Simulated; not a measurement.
# A two-dimensional sheet of SbAs of the honeycomb type: a line through an energy map

How does the energy of a two-dimensional sheet of SbAs of the honeycomb type (2 atoms in the cell) vary with lattice constant a of the sheet (both vectors scaled alike), at buckling: height of As1 above Sb2 = 1.628 Å?

Program: an electronic-structure code. Level of theory: DFT PBE+D3(BJ), scalar-relativistic, plane waves, PAW. These are calculated values, not measurements.

### Step 1. Starting point

Symmetry: P3m1, No. 156, trigonal system. The conventional cell has a = 3.585 Å, b = 3.585 Å, c = 28.000 Å, α = 90.00°, β = 90.00°, γ = 120.00°. As (site symmetry 3m) has 3 Sb at 2.63 Å as nearest neighbours. Sb (site symmetry 3m) is surrounded by 3 As at 2.63 Å.

Coordinates:

```
CELL_PARAMETERS angstrom
3.58500 0.00000 0.00000
-1.79250 3.10470 0.00000
0.00000 0.00000 28.00000
ATOMIC_POSITIONS crystal
As 0.33333 0.66667 0.52907
Sb 0.66667 0.33333 0.47093
```


### Step 2. Plan of the line

Atoms count from 1 in the order of the input.

The lattice constant and the buckling of a sheet are varied, nothing relaxed.

The axes are (1) lattice constant a of the sheet (both vectors scaled alike): 8 values from 3.585 to 4.015 Å; (2) buckling: height of As1 above Sb2: 8 values from 0.000 to 2.279 Å.

Nothing else is relaxed. Points are written as (first, second).

### Step 3. Grid point (3.585 Å, 1.628 Å)

Along c the cell is not periodic, so the sheet has no images above or below.

input.yaml

```yaml
crystal:
  lattice:
    - [3.585, 0.0, 0.0]
    - [-1.7925, 3.1047010726, 0.0]
    - [0.0, 0.0, 28.0]
  atoms:
    - { symbol: As, position: [0.3333333333, 0.6666666667, 0.5290714286] }
    - { symbol: Sb, position: [0.6666666667, 0.3333333333, 0.4709285714] }
  periodic: [true, true, false]
basis:
  ecutwfc: 420
kpoints:
  mp_grid: { grid: [9, 9, 1] }
hamiltonian:
  xc: pbe
  dispersion: d3bj
scf:
  occupations: { method: gaussian, width: 0.02 }
output:
  forces: true
  stress: true
  eigenvalues: true
  write_density: true
  write_potential: true
  elf: true
  volumetric_format: npy
```

Started as:

```bash
dft run input.yaml --threads 1 --pin off --max-ram 3072MiB --backend cpu --events-out ev --progress --plain --runs-dir out
```

The program printed, shortened:

```text
Warning: RAYON_NUM_THREADS=1 ignored (pool sized by the plan → 1); use --threads N
[...]
Pseudopotentials: kind: paw
Pseudopotential: As, paw, valence charge 15, recommended cutoff 420 eV (normal), As.paw
Pseudopotential: Sb, paw, valence charge 15, recommended cutoff 420 eV (normal), Sb.paw
Functional definition: PBE
[...]
Crystal: 2 atoms, lattice volume = 311.650 Å³
Basis set: ecut = 420 eV, 5979 PW (Γ), exchange–correlation on 48×48×384 points (8 copies of the dense FFT grid, shifted against one another)
Bands: 19, of which v1, the nominal top of the filled ones, is band 15 counted from 1 (14 counted from 0)
Symmetry: 6 space group operations
Space group: P3m1 (ITA 156), of the structure as read, at distance tolerance 6.8e-5 Å
k-points: 12 of 81 (time reversal used)
[...]
SCF iter   1: F=—  HF=-11340.799911 eV  |F-HF|=—  |Δ(HF+E_count)|=         —  Δρ=1.37e-3  dr2=5.33e-2  ethr=1.77e-3  ⟨swp⟩=12.8  Hψ=1820  notcnv=0
[...]
SCF iter   7: F=-11340.792762 eV  HF=-11340.792762 eV  |F-HF|=3.87e-8  |Δ(HF+E_count)|=   7.04e-7  Δρ=6.25e-6  dr2=9.57e-8  ethr=3.33e-10  ⟨swp⟩=16.8  Hψ=2480  notcnv=0
[...]
SCF converged after 7 iterations
Free energy (F): -11340.792762 eV
[...]
E sigma→0 (E₀):  -11340.792762 eV
Fermi energy:    -3.886696 eV
[...]
--- Forces (eV/Å), atoms counted from 1 ---
  atom   1  As    -0.00000000    -0.00000000    -0.33461683
  atom   2  Sb     0.00000000     0.00000000     0.33454126
[...]
--- 2D stress c σ (N/m, compression-positive) ---
        3.983433       0.000000       0.000000
       -0.000000       3.983433       0.000000
        0.000000       0.000000       0.000000
  P = ½ c Tr σ = 3.9834 N/m
--- Band table (eV; the first three rows and the last of 12) ---
  k-point 0: bands = ["-39.8114", "-39.8114", "-39.8025", "-39.8025", "-39.8025", "-33.3777", "-33.3777", "-33.2999", "-33.2999", "-33.2946", "-17.9373", "-12.2806", "-6.2979", "-3.9588", "-3.9588", "-1.9742 (-1.9742°)", "-0.6831", "-0.6831", "-0.4946"]
[...]
  ° read free of the cell's end (the report's vacuum.weakly_bound_levels)
```

It took 7 s on 1 thread of Intel Xeon Platinum 8375C at 2.90GHz (Ice Lake), shared host; peak memory 0.51 GiB.

This gives gap on the mesh 0.14 eV (a mesh can miss band crossings, so it may be none).

Density in the ac plane at y = 0.333 (fractional), which holds Sb.

Ten even steps from '0' (0.00 e/Å³) to '9' (3.42 e/Å³):
```
000000
000000
000000
000000
000000
000000
000000
000000
000000
000121
000292
000000
000000
000000
000000
000000
000000
000000
000000
000000
```
Columns run along a and rows up along c, over one cell in 6 and 20 even steps from the bottom left corner. Atoms in the plane (fractional): Sb at (0.67, 0.47).

ELF in the same plane.

Ten even steps from '0' (0.00) to '9' (0.81):
```
000000
000000
000000
000000
000000
000000
000000
121000
787101
757333
616414
202898
000000
000000
000000
000000
000000
000000
000000
000000
```
Columns run along a and rows up along c, over one cell in 6 and 20 even steps from the bottom left corner. Atoms in the plane (fractional): Sb at (0.67, 0.47).

Both are smooth PAW fields of the valence electrons: close to the nuclei they are not physical.

The highest ELF values outside the cores: 0.87 beside As, off the lines to its neighbours, 1.4 Å from As; 0.86 beside Sb, off the lines to its neighbours, 1.6 Å from Sb; 0.73 on the As–Sb line, 1.2 Å from As.

### Step 4. Grid point (3.646 Å, 1.628 Å)

Edit input.yaml of step 3 so:

```diff
@@ -2,4 +2,4 @@
   lattice:
-    - [3.585, 0.0, 0.0]
-    - [-1.7925, 3.1047010726, 0.0]
+    - [3.646, 0.0, 0.0]
+    - [-1.823, 3.1575286222, 0.0]
     - [0.0, 0.0, 28.0]
@@ -22,5 +22 @@
   eigenvalues: true
-  write_density: true
-  write_potential: true
-  elf: true
-  volumetric_format: npy
```

Started as:

```bash
dft run input.yaml --threads 1 --pin off --max-ram 3072MiB --backend cpu --events-out ev --progress --plain --runs-dir out
```

The program printed, shortened:

```text
Warning: RAYON_NUM_THREADS=1 ignored (pool sized by the plan → 1); use --threads N
[...]
Pseudopotentials: kind: paw
Pseudopotential: As, paw, valence charge 15, recommended cutoff 420 eV (normal), As.paw
Pseudopotential: Sb, paw, valence charge 15, recommended cutoff 420 eV (normal), Sb.paw
Functional definition: PBE
[...]
Crystal: 2 atoms, lattice volume = 322.346 Å³
Basis set: ecut = 420 eV, 6225 PW (Γ), exchange–correlation on 50×50×384 points (8 copies of the dense FFT grid, shifted against one another)
Bands: 19, of which v1, the nominal top of the filled ones, is band 15 counted from 1 (14 counted from 0)
Symmetry: 6 space group operations
Space group: P3m1 (ITA 156), of the structure as read, at distance tolerance 6.9e-5 Å
k-points: 12 of 81 (time reversal used)
[...]
SCF iter   1: F=—  HF=-11340.876992 eV  |F-HF|=—  |Δ(HF+E_count)|=         —  Δρ=1.37e-3  dr2=6.21e-2  ethr=1.77e-3  ⟨swp⟩=13.1  Hψ=1792  notcnv=0
[...]
SCF iter   7: F=-11340.869179 eV  HF=-11340.869180 eV  |F-HF|=5.13e-8  |Δ(HF+E_count)|=   7.95e-7  Δρ=5.57e-6  dr2=9.55e-8  ethr=3.33e-10  ⟨swp⟩=8.8  Hψ=1495  notcnv=0
[...]
SCF converged after 7 iterations
Free energy (F): -11340.869179 eV
[...]
E sigma→0 (E₀):  -11340.869179 eV
Fermi energy:    -3.945281 eV
[...]
--- Forces (eV/Å), atoms counted from 1 ---
  atom   1  As    -0.00000000    -0.00000000    -0.56707516
  atom   2  Sb     0.00000000     0.00000000     0.56702392
[...]
--- 2D stress c σ (N/m, compression-positive) ---
        2.470994       0.000000       0.000000
        0.000000       2.470994       0.000000
        0.000000       0.000000       0.000000
  P = ½ c Tr σ = 2.4710 N/m
--- Band table (eV; the first three rows and the last of 12) ---
  k-point 0: bands = ["-39.8511", "-39.8511", "-39.8425", "-39.8425", "-39.8402", "-33.3938", "-33.3938", "-33.3198", "-33.3198", "-33.3113", "-17.7059", "-12.1899", "-6.1793", "-4.1469", "-4.1469", "-2.2134", "-0.9321", "-0.9321", "-0.5435"]
[...]
  ° read free of the cell's end (the report's vacuum.weakly_bound_levels)
```

It took 6.4 s on 1 thread of Intel Xeon Platinum 8375C at 2.90GHz (Ice Lake), shared host; peak memory 0.51 GiB.

From the log: gap on the mesh 0.40 eV (a mesh can miss band crossings, so it may be none).

### Step 5. The run at (3.708 Å, 1.628 Å)

Edit input.yaml of step 4 so:

```diff
@@ -2,4 +2,4 @@
   lattice:
-    - [3.646, 0.0, 0.0]
-    - [-1.823, 3.1575286222, 0.0]
+    - [3.708, 0.0, 0.0]
+    - [-1.854, 3.2112221972, 0.0]
     - [0.0, 0.0, 28.0]
```

Started as:

```bash
dft run input.yaml --threads 1 --pin off --max-ram 3072MiB --backend cpu --events-out ev --progress --plain --runs-dir out
```

The program printed, shortened:

```text
Warning: RAYON_NUM_THREADS=1 ignored (pool sized by the plan → 1); use --threads N
[...]
Pseudopotentials: kind: paw
Pseudopotential: As, paw, valence charge 15, recommended cutoff 420 eV (normal), As.paw
Pseudopotential: Sb, paw, valence charge 15, recommended cutoff 420 eV (normal), Sb.paw
Functional definition: PBE
[...]
Crystal: 2 atoms, lattice volume = 333.402 Å³
Basis set: ecut = 420 eV, 6525 PW (Γ), exchange–correlation on 50×50×384 points (8 copies of the dense FFT grid, shifted against one another)
Bands: 19, of which v1, the nominal top of the filled ones, is band 15 counted from 1 (14 counted from 0)
Symmetry: 6 space group operations
Space group: P3m1 (ITA 156), of the structure as read, at distance tolerance 6.9e-5 Å
k-points: 12 of 81 (time reversal used)
[...]
SCF iter   1: F=—  HF=-11340.921039 eV  |F-HF|=—  |Δ(HF+E_count)|=         —  Δρ=1.33e-3  dr2=6.33e-2  ethr=1.77e-3  ⟨swp⟩=12.7  Hψ=1782  notcnv=0
[...]
SCF iter   8: F=-11340.913461 eV  HF=-11340.913461 eV  |F-HF|=3.44e-9  |Δ(HF+E_count)|=   5.32e-8  Δρ=1.36e-6  dr2=5.05e-9  ethr=3.33e-10  ⟨swp⟩=5.7  Hψ=875  notcnv=0
[...]
SCF converged after 8 iterations
Free energy (F): -11340.913461 eV
[...]
E sigma→0 (E₀):  -11340.913461 eV
Fermi energy:    -3.995627 eV
[...]
--- Forces (eV/Å), atoms counted from 1 ---
  atom   1  As    -0.00000000     0.00000000    -0.77491466
  atom   2  Sb     0.00000000    -0.00000000     0.77489374
[...]
--- 2D stress c σ (N/m, compression-positive) ---
        1.161069      -0.000000       0.000000
       -0.000000       1.161069       0.000000
        0.000000       0.000000       0.000000
  P = ½ c Tr σ = 1.1611 N/m
--- Band table (eV; the first three rows and the last of 12) ---
  k-point 0: bands = ["-39.8880", "-39.8880", "-39.8788", "-39.8788", "-39.8749", "-33.4085", "-33.4085", "-33.3379", "-33.3379", "-33.3271", "-17.4806", "-12.1111", "-6.0658", "-4.3167", "-4.3167", "-2.4642", "-1.1628", "-1.1628", "-0.5716"]
[...]
  ° read free of the cell's end (the report's vacuum.weakly_bound_levels)
```

Wall time 7.5 s (1 thread of Intel Xeon Platinum 8375C at 2.90GHz (Ice Lake), shared host); peak memory 0.5 GiB.

This gives gap on the mesh 0.64 eV (a mesh can miss band crossings, so it may be none).

### Step 6. The run at (3.769 Å, 1.628 Å)

Edit input.yaml of step 5 so:

```diff
@@ -2,4 +2,4 @@
   lattice:
-    - [3.708, 0.0, 0.0]
-    - [-1.854, 3.2112221972, 0.0]
+    - [3.769, 0.0, 0.0]
+    - [-1.8845, 3.2640497468, 0.0]
     - [0.0, 0.0, 28.0]
```

Started as:

```bash
dft run input.yaml --threads 1 --pin off --max-ram 3072MiB --backend cpu --events-out ev --progress --plain --runs-dir out
```

The program printed, shortened:

```text
[...]
SCF converged after 8 iterations
Free energy (F): -11340.928169 eV
[...]
E sigma→0 (E₀):  -11340.928169 eV
Fermi energy:    -4.037775 eV
[...]
--- Forces (eV/Å), atoms counted from 1 ---
  atom   1  As     0.00000000    -0.00000000    -0.95357859
  atom   2  Sb     0.00000000     0.00000000     0.95356154
[...]
--- 2D stress c σ (N/m, compression-positive) ---
        0.064490       0.000000       0.000000
        0.000000       0.064490       0.000000
        0.000000       0.000000       0.000000
  P = ½ c Tr σ = 0.0645 N/m
--- Band table (eV; the first three rows and the last of 12) ---
  k-point 0: bands = ["-39.9203", "-39.9203", "-39.9101", "-39.9101", "-39.9052", "-33.4216", "-33.4216", "-33.3539", "-33.3539", "-33.3415", "-17.2693", "-12.0467", "-5.9611", "-4.4652", "-4.4652", "-2.7060", "-1.3704", "-1.3704", "-0.5866"]
[...]
  ° read free of the cell's end (the report's vacuum.weakly_bound_levels)
```

Wall time 7.4 s (1 thread of Intel Xeon Platinum 8375C at 2.90GHz (Ice Lake), shared host); peak memory 0.53 GiB.

This gives gap on the mesh 0.85 eV; ionisation potential 4.65 eV (top face), 4.28 eV (bottom face); electron affinity 3.80 eV (top face), 3.42 eV (bottom face).

### Step 7. Point (3.892 Å, 1.628 Å)

Edit input.yaml of step 6 so:

```diff
@@ -2,4 +2,4 @@
   lattice:
-    - [3.769, 0.0, 0.0]
-    - [-1.8845, 3.2640497468, 0.0]
+    - [3.892, 0.0, 0.0]
+    - [-1.946, 3.3705708715, 0.0]
     - [0.0, 0.0, 28.0]
```

Started as:

```bash
dft run input.yaml --threads 1 --pin off --max-ram 3072MiB --backend cpu --events-out ev --progress --plain --runs-dir out
```

The program printed, shortened:

```text
[...]
SCF converged after 9 iterations
Free energy (F): -11340.884584 eV
[...]
E sigma→0 (E₀):  -11340.884584 eV
Fermi energy:    -4.155610 eV
[...]
--- Forces (eV/Å), atoms counted from 1 ---
  atom   1  As    -0.00000000    -0.00000000    -1.24527379
  atom   2  Sb     0.00000000     0.00000000     1.24527684
[...]
--- 2D stress c σ (N/m, compression-positive) ---
       -1.670291      -0.000000      -0.000000
       -0.000000      -1.670291      -0.000000
        0.000000       0.000000       0.000000
  P = ½ c Tr σ = -1.6703 N/m
--- Band table (eV; the first three rows and the last of 12) ---
  k-point 0: bands = ["-39.9768", "-39.9768", "-39.9639", "-39.9639", "-39.9580", "-33.4455", "-33.4455", "-33.3831", "-33.3831", "-33.3690", "-16.8721", "-11.9531", "-5.7703", "-4.7152", "-4.7152", "-3.1523", "-1.7372", "-1.7372", "-0.5939"]
[...]
  ° read free of the cell's end (the report's vacuum.weakly_bound_levels)
```

It took 7.1 s on 1 thread of Intel Xeon Platinum 8375C at 2.90GHz (Ice Lake), shared host; peak memory 0.52 GiB.

Read from this run: gap on the mesh 1.12 eV; ionisation potential 4.91 eV (top face), 4.52 eV (bottom face); electron affinity 3.79 eV (top face), 3.40 eV (bottom face).

### Step 8. The run at (3.953 Å, 1.628 Å)

Edit input.yaml of step 7 so:

```diff
@@ -2,4 +2,4 @@
   lattice:
-    - [3.892, 0.0, 0.0]
-    - [-1.946, 3.3705708715, 0.0]
+    - [3.953, 0.0, 0.0]
+    - [-1.9765, 3.4233984211, 0.0]
     - [0.0, 0.0, 28.0]
```

Started as:

```bash
dft run input.yaml --threads 1 --pin off --max-ram 3072MiB --backend cpu --events-out ev --progress --plain --runs-dir out
```

The program printed, shortened:

```text
[...]
SCF converged after 8 iterations
Free energy (F): -11340.832511 eV
[...]
E sigma→0 (E₀):  -11340.832511 eV
Fermi energy:    -4.210857 eV
[...]
--- Forces (eV/Å), atoms counted from 1 ---
  atom   1  As    -0.00000000    -0.00000000    -1.35936049
  atom   2  Sb     0.00000000     0.00000000     1.35934740
[...]
--- 2D stress c σ (N/m, compression-positive) ---
       -2.335385      -0.000000      -0.000000
        0.000000      -2.335385       0.000000
        0.000000       0.000000       0.000000
  P = ½ c Tr σ = -2.3354 N/m
--- Band table (eV; the first three rows and the last of 12) ---
  k-point 0: bands = ["-40.0012", "-40.0012", "-39.9872", "-39.9872", "-39.9810", "-33.4564", "-33.4564", "-33.3964", "-33.3964", "-33.3819", "-16.6895", "-11.9236", "-5.6853", "-4.8183", "-4.8183", "-3.3481", "-1.8970", "-1.8970", "-0.5912"]
[...]
  ° read free of the cell's end (the report's vacuum.weakly_bound_levels)
```

Run time: 6.9 s. Hardware: 1 thread of Intel Xeon Platinum 8375C at 2.90GHz (Ice Lake), shared host; peak memory 0.52 GiB.

From the log: gap on the mesh 1.22 eV; ionisation potential 5.02 eV (top face), 4.62 eV (bottom face); electron affinity 3.80 eV (top face), 3.41 eV (bottom face).

### Step 9. Point (4.015 Å, 1.628 Å)

Edit input.yaml of step 8 so:

```diff
@@ -2,4 +2,4 @@
   lattice:
-    - [3.953, 0.0, 0.0]
-    - [-1.9765, 3.4233984211, 0.0]
+    - [4.015, 0.0, 0.0]
+    - [-2.0075, 3.4770919962, 0.0]
     - [0.0, 0.0, 28.0]
```

Started as:

```bash
dft run input.yaml --threads 1 --pin off --max-ram 3072MiB --backend cpu --events-out ev --progress --plain --runs-dir out
```

The program printed, shortened:

```text
[...]
SCF converged after 9 iterations
Free energy (F): -11340.762352 eV
[...]
E sigma→0 (E₀):  -11340.762352 eV
Fermi energy:    -4.261337 eV
[...]
--- Forces (eV/Å), atoms counted from 1 ---
  atom   1  As    -0.00000000    -0.00000000    -1.45630257
  atom   2  Sb     0.00000000     0.00000000     1.45629773
[...]
--- 2D stress c σ (N/m, compression-positive) ---
       -2.900460       0.000000       0.000000
       -0.000000      -2.900460      -0.000000
        0.000000       0.000000       0.000000
  P = ½ c Tr σ = -2.9005 N/m
--- Band table (eV; the first three rows and the last of 12) ---
  k-point 0: bands = ["-40.0245", "-40.0245", "-40.0094", "-40.0094", "-40.0031", "-33.4675", "-33.4675", "-33.4098", "-33.4098", "-33.3953", "-16.5134", "-11.9043", "-5.6054", "-4.9110", "-4.9110", "-3.5292", "-2.0465", "-2.0465", "-0.5896"]
[...]
```

Run time: 7.4 s. Hardware: 1 thread of Intel Xeon Platinum 8375C at 2.90GHz (Ice Lake), shared host; peak memory 0.55 GiB.

Read from this run: gap on the mesh 1.30 eV; ionisation potential 5.11 eV (top face), 4.71 eV (bottom face); electron affinity 3.81 eV (top face), 3.41 eV (bottom face).

### Step 10. The line in numbers

| lattice constant a of the sheet (both vectors scaled alike) (Å) | step | energy (meV/atom) | slope (meV/atom per Å) | band gap on the k-mesh (eV) |
| --- | --- | --- | --- | --- |
| 3.585 | 3 | 68 | −772 | 0.14 |
| 3.646 | 4 | 29 | −487 | 0.40 |
| 3.708 | 5 | 7 | −233 | 0.64 |
| 3.769 | 6 | 0 | −13 | 0.85 |
| 3.830 | – | 5 | 180 | 1.01 |
| 3.892 | 7 | 22 | 351 | 1.12 |
| 3.953 | 8 | 48 | 499 | 1.22 |
| 4.015 | 9 | 83 | 629 | 1.30 |

Energies count from the lowest point of the line. Rows without a step come from runs not printed here or follow by symmetry. Slopes come from the forces and the stress, not from differences of energies.

Along the line the energy is lowest at 3.769 Å. A fit to energies and slopes at the lowest point and its two neighbours puts the minimum at 3.7730 Å, with a curvature of about 3300 meV/atom per Å². The well is lopsided: two grid steps out, the energy rises by 29 meV/atom towards smaller values and 22 meV/atom towards larger ones. The highest point, at 4.015 Å, lies 83 meV/atom above the lowest. This is one cut through a surface in two coordinates; it holds the map's lowest point. The gap on the mesh closes on part of the grid. These runs have no spin-orbit coupling; with Sb it would split and shift bands.
